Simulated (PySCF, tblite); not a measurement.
# C₅H₉BBr₂: geometry, infrared bands and NMR shifts

What infrared bands and NMR shifts should C₅H₉BBr₂ (`B/C(Br)=C(\Br)C(C)C`) show?

The runs use tblite 0.8.0 and PySCF 2.14.0, with density-fitted response routines of our own; the level of theory stands in each step. All values are computed, except where a source is named. Atoms are numbered from 0 throughout.

## 1. The starting structure

17 atoms, charge 0, multiplicity 1; geometry from: force field or distance geometry start.

Bonds of the start (Å): B0–C1 1.59, C1–Br2 1.92, C1–C3 1.32, C3–Br4 1.90, C3–C5 1.50, C5–C6 1.50, C5–C7 1.52, B0–H8 1.18, B0–H9 1.17, C5–H10 1.12, C6–H11 1.14, C6–H12 1.09, C6–H13 1.10, C7–H14 1.10, C7–H15 1.11, C7–H16 1.12.

## 2. Relaxing the molecule with GFN2-xTB

What the job is given:

```
{"job": {"kind": "relax", "xc": "GFN2-xTB", "basis": "xTB"}, "charge": 0, "multiplicity": 1}
B      3.032800    -0.386200    -0.122400
C      1.569200    -0.327100     0.485100
Br     1.283700    -0.717800     2.345500
C      0.529700    -0.015400    -0.258300
Br     0.755000     0.370300    -2.101800
C     -0.847600     0.027500     0.322800
C     -1.671500    -0.993800    -0.394100
C     -1.306500     1.457400     0.107200
H      3.597600     0.645800    -0.127300
H      3.557400    -1.429500    -0.097000
H     -0.767100    -0.216600     1.408200
H     -1.482900    -1.982500     0.130600
H     -1.320000    -1.150300    -1.418800
H     -2.748800    -0.769300    -0.429700
H     -0.573800     2.143000     0.567300
H     -2.299600     1.671100     0.565400
H     -1.314600     1.685200    -0.992400
```

Command:

```console
> OMP_NUM_THREADS=1 python probes_run.py task.json out
```

The driver reads the jobs from task.json and runs them one after another.

Standard output:

```text
step      E/eV     max force
  0    -670.69688    2.017
  1    -670.88413    1.118
  2    -670.98846    0.832
  3    -671.05240    0.736
  4    -671.12841    0.549
  5    -671.16460    0.415
  6    -671.18925    0.376
  7    -671.20727    0.388
  8    -671.22529    0.413
  9    -671.24065    0.339
 10    -671.25154    0.239
 11    -671.25800    0.173
 12    -671.26233    0.164
 13    -671.26613    0.165
 14    -671.26948    0.162
 15    -671.27259    0.169
 16    -671.27640    0.203
 17    -671.28129    0.182
 18    -671.28627    0.170
 19    -671.29011    0.121
 20    -671.29248    0.116
 21    -671.29400    0.117
 22    -671.29538    0.093
 23    -671.29657    0.073
 24    -671.29752    0.070
 25    -671.29832    0.077
 26    -671.29904    0.082
 27    -671.29978    0.083
 28    -671.30073    0.089
 29    -671.30201    0.113
 30    -671.30360    0.122
 31    -671.30548    0.121
 32    -671.30781    0.144
 33    -671.31092    0.174
 34    -671.31462    0.177
 35    -671.31792    0.150
 36    -671.32000    0.114
 37    -671.32060    0.138
 38    -671.32183    0.112
 39    -671.32262    0.083
 40    -671.32379    0.052
 41    -671.32410    0.053
 42    -671.32445    0.037
 43    -671.32465    0.025
 44    -671.32483    0.032
 45    -671.32495    0.025
 46    -671.32503    0.024
 47    -671.32508    0.019
 48    -671.32513    0.024
 49    -671.32519    0.026
 50    -671.32529    0.028
 51    -671.32544    0.032
 52    -671.32563    0.032
 53    -671.32582    0.039
 54    -671.32600    0.035
 55    -671.32616    0.038
 56    -671.32633    0.035
 57    -671.32653    0.040
 58    -671.32678    0.047
 59    -671.32707    0.037
 60    -671.32733    0.032
 61    -671.32752    0.030
 62    -671.32768    0.036
 63    -671.32783    0.033
 64    -671.32798    0.030
 65    -671.32812    0.032
 66    -671.32827    0.049
 67    -671.32848    0.057
 68    -671.32877    0.049
 69    -671.32909    0.046
 70    -671.32938    0.036
 71    -671.32961    0.048
 72    -671.32978    0.060
 73    -671.33013    0.046
 74    -671.33083    0.040
 75    -671.33158    0.077
 76    -671.33202    0.095
 77    -671.33242    0.080
 78    -671.33301    0.049
 79    -671.33346    0.057
 80    -671.33387    0.055
 81    -671.33419    0.048
 82    -671.33442    0.048
 83    -671.33469    0.059
 84    -671.33499    0.050
 85    -671.33543    0.024
 86    -671.33549    0.021
 87    -671.33555    0.020
 88    -671.33561    0.020
 89    -671.33574    0.031
 90    -671.33590    0.030
 91    -671.33607    0.028
 92    -671.33621    0.030
 93    -671.33634    0.027
 94    -671.33650    0.033
 95    -671.33668    0.033
 96    -671.33683    0.030
 97    -671.33694    0.028
 98    -671.33703    0.028
 99    -671.33715    0.038
100    -671.33732    0.033
101    -671.33756    0.036
102    -671.33763    0.026
103    -671.33783    0.030
104    -671.33795    0.035
105    -671.33806    0.031
106    -671.33814    0.026
107    -671.33821    0.012
108    -671.33825    0.010
```

Along the way: (not every step is listed)

| step | energy from step 0 (eV) | largest force (eV/Å) |
| --- | --- | --- |
| 0 | 0.0000 | 2.0165 |
| 1 | -0.1873 | 1.1176 |
| 2 | -0.2916 | 0.8323 |
| 3 | -0.3555 | 0.7359 |
| 4 | -0.4315 | 0.5495 |
| 5 | -0.4677 | 0.4149 |
| 6 | -0.4924 | 0.3763 |
| 7 | -0.5104 | 0.3881 |
| 8 | -0.5284 | 0.4129 |
| 17 | -0.5844 | 0.1817 |
| 26 | -0.6022 | 0.0824 |
| 35 | -0.6210 | 0.1503 |
| 44 | -0.6280 | 0.0318 |
| 53 | -0.6289 | 0.0387 |
| 62 | -0.6308 | 0.0358 |
| 71 | -0.6327 | 0.0477 |
| 80 | -0.6370 | 0.0547 |
| 89 | -0.6389 | 0.0311 |
| 98 | -0.6402 | 0.0277 |
| 103 | -0.6410 | 0.0297 |
| 104 | -0.6411 | 0.0355 |
| 105 | -0.6412 | 0.0313 |
| 106 | -0.6413 | 0.0264 |
| 107 | -0.6413 | 0.0122 |
| 108 | -0.6414 | 0.0102 |

Close pairs (by a distance rule), those that changed most:

| bond | before (Å) | after (Å) | change (Å) |
| --- | --- | --- | --- |
| C6–H11 | 1.135 | 1.089 | -0.046 |
| B0–C1 | 1.586 | 1.542 | -0.044 |
| C5–C6 | 1.495 | 1.531 | +0.036 |
| C7–H16 | 1.123 | 1.088 | -0.035 |
| C7–H15 | 1.114 | 1.087 | -0.028 |
| C1–C3 | 1.315 | 1.341 | +0.025 |
| C5–H10 | 1.115 | 1.094 | -0.021 |
| C1–Br2 | 1.922 | 1.939 | +0.017 |

The final coordinates are the input of the step that follows.

## 3. Infrared spectrum with GFN2-xTB

What the job is given:

```
{"job": {"kind": "ir", "xc": "GFN2-xTB", "basis": "xTB"}, "charge": 0, "multiplicity": 1}
B      3.145024    -0.465857     0.037668
C      1.679827    -0.386355     0.510229
Br     1.439258    -0.891163     2.366991
C      0.590350    -0.002435    -0.170598
Br     0.842144     0.405840    -2.019072
C     -0.832877     0.085369     0.287155
C     -1.688611    -0.964500    -0.426836
C     -1.393919     1.490789     0.061426
H      3.556888     0.311388    -0.729704
H      3.841359    -1.289404     0.483521
H     -0.857110    -0.124674     1.360974
H     -1.292805    -1.964242    -0.256293
H     -1.714535    -0.776223    -1.498188
H     -2.705670    -0.927646    -0.045314
H     -0.783711     2.235883     0.568306
H     -2.404047     1.544984     0.458858
H     -1.428563     1.730275    -0.999034
```

Standard output:

```text
mode    cm-1     km/mol
  1      32.6      0.09
  2      76.1      3.11
  3      87.7      8.52
  4     158.7      1.23
  5     167.9      2.87
  6     206.6      2.28
  7     216.5      5.52
  8     228.1      1.11
  9     231.3      2.34
 10     252.5      3.05
 11     318.6      1.58
 12     347.6      1.58
 13     476.8     10.53
 14     541.8      3.09
 15     564.1      0.10
 16     598.1      3.87
 17     800.2    141.45
 18     839.5      5.59
 19     909.5     14.48
 20     951.9      1.17
 21     965.7     28.59
 22     986.2      0.01
 23    1023.0      5.40
 24    1126.4      0.24
 25    1140.5     12.65
 26    1182.4      5.25
 27    1196.9     29.92
 28    1283.0      1.64
 29    1315.3      1.47
 30    1405.5     14.10
 31    1420.5      4.75
 32    1485.2      0.52
 33    1490.6      1.40
 34    1496.9      5.39
 35    1500.1      8.59
 36    1584.1     88.76
 37    2657.4     44.36
 38    2701.2     79.87
 39    2954.8     22.84
 40    3028.2     18.12
 41    3032.1     16.00
 42    3035.3     11.46
 43    3040.2     47.87
 44    3046.0      5.02
 45    3049.5     27.28
```

Which atoms move in the most intense modes:

| cm⁻¹ | km/mol | atoms |
| --- | --- | --- |
| 800 | 141.4 | H8 34 %, H9 34 %, B0 27 % |
| 966 | 28.6 | C1 22 %, C3 16 % |
| 1197 | 29.9 | H9 28 %, H8 27 %, B0 20 % |
| 1584 | 88.8 | C3 51 %, C1 45 % |
| 2657 | 44.4 | H8 56 %, H9 40 % |
| 2701 | 79.9 | H9 53 %, H8 36 %, B0 11 % |
| 3040 | 47.9 | H16 74 %, H12 10 % |
| 3050 | 27.3 | H15 57 %, H13 30 % |

## 4. Shielding tensors: PBE0/pcSseg-1

The job, as its differences from that of step 3:

```diff
@@ -1,2 +1,2 @@
-{"job": {"kind": "ir", "xc": "GFN2-xTB", "basis": "xTB"}, "charge": 0, "multiplicity": 1}
+{"job": {"kind": "nmr", "xc": "PBE0", "basis": "pcSseg-1"}, "charge": 0, "multiplicity": 1}
 B      3.145024    -0.465857     0.037668
```

Method: GIAO PBE0/pcSseg-1 NMR shielding, non-relativistic, gas phase.

Standard output:

```text
coarse grid: 67992 points
cycle   1  E = -5367.5677091844  dE = -1.638e+00  |g| = 1.029e+00  |ddm| = 3.983e+00
cycle   2  E = -5367.5634650674  dE =  4.244e-03  |g| = 6.542e-01  |ddm| = 7.685e-01
cycle   3  E = -5367.6056970162  dE = -4.223e-02  |g| = 2.597e-01  |ddm| = 6.506e-01
cycle   4  E = -5367.6198556483  dE = -1.416e-02  |g| = 1.094e-01  |ddm| = 3.175e-01
cycle   5  E = -5367.6225303762  dE = -2.675e-03  |g| = 1.548e-02  |ddm| = 1.141e-01
cycle   6  E = -5367.6225896370  dE = -5.926e-05  |g| = 4.071e-03  |ddm| = 1.985e-02
cycle   7  E = -5367.6225925874  dE = -2.950e-06  |g| = 1.705e-03  |ddm| = 5.531e-03
final grid: 141744 points
cycle   8  E = -5367.6225789420  dE =  1.453e-06  |g| = 2.934e-03  |ddm| = 5.718e-03
cycle   9  E = -5367.6225742076  dE =  4.734e-06  |g| = 5.148e-03  |ddm| = 9.637e-03
cycle  10  E = -5367.6225812446  dE = -7.037e-06  |g| = 1.553e-04  |ddm| = 6.172e-03
cycle  11  E = -5367.6225812502  dE = -5.595e-09  |g| = 3.877e-05  |ddm| = 1.692e-04
cycle  12  E = -5367.6225812505  dE = -3.365e-10  |g| = 1.239e-05  |ddm| = 4.539e-05
converged SCF energy = -5367.6225812505

GIAO shielding tensors (ppm)
atom      isotropic    diamagn.    paramagn.     s11        s22        s33       span
  0 B       29.984     191.029    -161.044    -28.928     -0.876    119.758    148.686
  1 C       43.173     248.525    -205.352    -53.015     77.692    104.842    157.857
  2 Br    1934.945    3123.852   -1188.907   1307.321   1744.327   2753.187   1445.866
  3 C        6.390     256.168    -249.779    -96.412     30.247     85.335    181.747
  4 Br    1986.059    3123.010   -1136.951   1335.095   1871.460   2751.623   1416.529
  5 C      145.783     242.243     -96.460    130.249    144.017    163.082     32.832
  6 C      161.705     246.401     -84.696    147.393    152.174    185.550     38.158
  7 C      165.881     246.181     -80.301    151.484    157.412    188.746     37.262
  8 H       24.329      29.641      -5.312     18.009     24.614     30.364     12.354
  9 H       24.923      29.209      -4.287     19.730     25.609     29.429      9.699
 10 H       27.702      31.250      -3.548     21.796     26.438     34.871     13.074
 11 H       30.488      29.433       1.055     25.887     28.595     36.983     11.096
 12 H       30.271      29.927       0.344     25.183     31.623     34.006      8.823
 13 H       30.654      29.262       1.393     26.446     27.378     38.139     11.693
 14 H       30.639      29.386       1.252     26.260     28.069     37.588     11.328
 15 H       30.606      29.144       1.462     26.269     27.643     37.906     11.637
 16 H       29.928      29.958      -0.029     24.580     31.625     33.580      9.000
```

Run time: 2.2 min. Hardware: 1 thread of Arm Neoverse N1, shared host; peak memory 1.1 GiB.

Shifts follow as δ = σ(reference) − σ, with reference shieldings (ppm) from runs at the same level and on the same kind of geometry: ¹H TMS 31.72, ¹³C TMS 186.9, ¹¹B BF3·OEt2 100.1, ⁷⁹Br HBr 2622. The references are single molecules in the gas phase. Atoms listed in one row are averaged.

| atoms | environment | σ (ppm) | δ (ppm) | δ scaled to CDCl3 |
| --- | --- | --- | --- | --- |
| C3 | fully substituted alkene carbon | 6.4 | 180.5 | 159.4 |
| C1 | fully substituted alkene carbon | 43.2 | 143.8 | 123.5 |
| C5 | allylic sp3 CH | 145.8 | 41.1 | 38.2 |
| C6, C7 | methyl carbon | 163.8 | 23.1 | 20.7 |
| H8, H9 | hydrogen on a boron bonded to C | 24.63 | 7.09 | – |
| H10 | hydrogen on an allylic sp3 CH | 27.70 | 4.02 | 3.89 |
| H11, H12, H13, H14, H15, H16 | hydrogen on a methyl carbon | 30.43 | 1.29 | 1.32 |
| B0 | boron bonded to C, 2 H | 30.0 | 70.1 | – |
| Br2 | bromine bonded to C | 1935 | 687 | – |
| Br4 | bromine bonded to C | 1986 | 636 | – |

The scaled column applies a straight-line fit of computed shieldings to shifts measured in CDCl3, with any fitted terms for Cl, Br or S neighbours (root-mean-square error 0.16 ppm for H, 1.9 ppm for C).

The run also stored atomic charges by several schemes (e):

| atoms | Mulliken | IAO | Hirshfeld | ESP fit |
| --- | --- | --- | --- | --- |
| B0 | 0.32 | 0.03 | 0.12 | 0.38 |
| C1 | -0.24 | -0.20 | -0.08 | -0.20 |
| Br2 | -0.12 | -0.01 | 0.00 | -0.05 |
| C3 | -0.10 | 0.00 | 0.03 | -0.09 |
| Br4 | -0.07 | 0.03 | 0.06 | 0.00 |
| C5 | -0.28 | -0.11 | -0.03 | 0.41 |
| C6, C7 | -0.19 | -0.42 | -0.12 | -0.50 |

Mayer bond orders: B0–C1 0.96, C1–Br2 1.03, C1–C3 1.70, C3–Br4 1.09, C3–C5 0.97, C5–C6 1.02, C5–C7 1.02.

The fields below are evaluated on a grid from the run's orbitals.

Frontier orbitals at PBE0/pcSseg-1, with the share of their density that lies nearest to each atom:

| orbital | energy (eV) | lies on |
| --- | --- | --- |
| HOMO | -7.19 | Br2 32 %; Br4 22 %; C1, C3 about 18 % each |
| LUMO | -2.42 | B0 39 %; C3 21 %; C1 10 % |

ELF in a plane through or near 5 of the atoms.

Ten even steps from ' ' (0.00) to '@' (1.00):
```
                                                        
                                                        
                                                        
                                                        
                                  ..                    
          ::**++              ::==**++..                
          ##@@%%--            --**%%##::..              
          **@@%%==....--++--  --++==**++==..            
        ..--**==++**++####**==**##++++**++..            
      ::++##--==++@@==%%--==%%==##++::::..              
    ..%%@@@@@@::##%%::%%**##%%::**++                    
    ::@@@@@@@@****##**%%**====##@@**##%%##..            
      %%@@@@@@--..--++++::  ..++****@@@@@@++            
      ..##@@**      ..      ..****++@@@@@@++            
          ..                ==@@##--##@@@@..            
                            ==%%##..  ..                
                              --::                      
                                                        
                                                        
                                                        
```
The map spans 13.3 Å across and 9.3 Å up, centred on the molecule. Atoms in the plane (x, y in Å): B0 (-3.2, 0.1), C3 (-0.6, 0.1), C5 (0.8, -0.1), H9 (-4.0, -0.6), H13 (2.5, -1.4).

log10 of the density (e/Å³) in the same plane.

Values, 10 rows by 14 columns:
```
-4.0 -4.0 -4.0 -4.0 -4.0 -4.0 -4.0 -4.0 -4.0 -4.0 -4.0 -4.0 -4.0 -4.0
-4.0 -4.0 -4.0 -4.0 -4.0 -4.0 -4.0 -3.5 -3.0 -3.2 -3.9 -4.0 -4.0 -4.0
-4.0 -4.0 -3.4 -2.8 -2.8 -3.1 -2.7 -2.3 -1.6 -1.8 -2.6 -4.0 -4.0 -4.0
-4.0 -3.5 -2.4 -1.3 -1.4 -1.8 -1.5 -1.4 -0.2 -0.3 -1.6 -3.1 -4.0 -4.0
-4.0 -2.9 -1.7 -0.5 -0.4 -0.4 -0.1 -0.4  0.1 -0.3 -1.2 -2.8 -4.0 -4.0
-4.0 -2.4 -0.9  0.1  0.0  0.5  0.2  0.1  0.2 -0.9 -1.7 -3.1 -4.0 -4.0
-4.0 -2.6 -1.2 -0.6 -1.0 -0.7 -1.0 -0.8  0.0  0.0 -0.9 -2.8 -4.0 -4.0
-4.0 -3.5 -2.7 -2.3 -2.3 -2.0 -2.2 -1.3 -0.7 -0.9 -1.5 -3.2 -4.0 -4.0
-4.0 -4.0 -4.0 -3.9 -3.7 -3.5 -3.4 -2.5 -2.0 -2.5 -3.1 -4.0 -4.0 -4.0
-4.0 -4.0 -4.0 -4.0 -4.0 -4.0 -4.0 -4.0 -3.8 -4.0 -4.0 -4.0 -4.0 -4.0
```
The map spans 13.3 Å across and 9.3 Å up, centred on the molecule. Atoms in the plane (x, y in Å): B0 (-3.2, 0.1), C3 (-0.6, 0.1), C5 (0.8, -0.1), H9 (-4.0, -0.6), H13 (2.5, -1.4).

On the surface of density 0.002 e/bohr³ the electrostatic potential runs from -0.52 V near Br2 to 1.27 V near B0.

## 5. Results

| quantity | value |
| --- | --- |
| strongest single infrared mode (GFN2-xTB) | 800 cm⁻¹, 141 km/mol |
| zero-point energy (GFN2-xTB) | 78.8 kcal/mol |
| ¹³C shifts against TMS (PBE0/pcSseg-1, means over atoms taken as alike) | 180.5, 143.8, 41.1, 23.1 ppm |
| ¹H shifts against TMS (PBE0/pcSseg-1, means over atoms taken as alike) | 7.09, 4.02, 1.29 ppm |
| ¹¹B shifts against BF3·OEt2 (PBE0/pcSseg-1) | 70.1 ppm |
| ⁷⁹Br shifts against HBr (PBE0/pcSseg-1) | 687, 636 ppm |
| surface potential, least and greatest | -0.52 V and 1.27 V |

**Reading.** Relaxing lowered the energy by 0.641 eV in 108 steps; the close pair that moved most is C6–H11, from 1.135 to 1.089 Å. No mode is imaginary among the 45: a minimum at this level. The strongest single mode, at 800 cm⁻¹, is spread over several atoms, H8, H9, B0 among them. Unscaled tight-binding wavenumbers are off by several per cent, some by more. Its intensities can rank the bands wrongly. C1, C3 stand next to heavy halogen, whose spin-orbit shielding this run leaves out, so the computed shift lies too far downfield, most of all for carbon beside Br or I. At PBE0/pcSseg-1, counted by nearest atom on the grid, the HOMO lies on Br2 32 %; Br4 22 %, the LUMO on B0 39 %; C3 21 %. Spin-orbit coupling is left out, which matters for shieldings and couplings at and beside the heavy atoms.
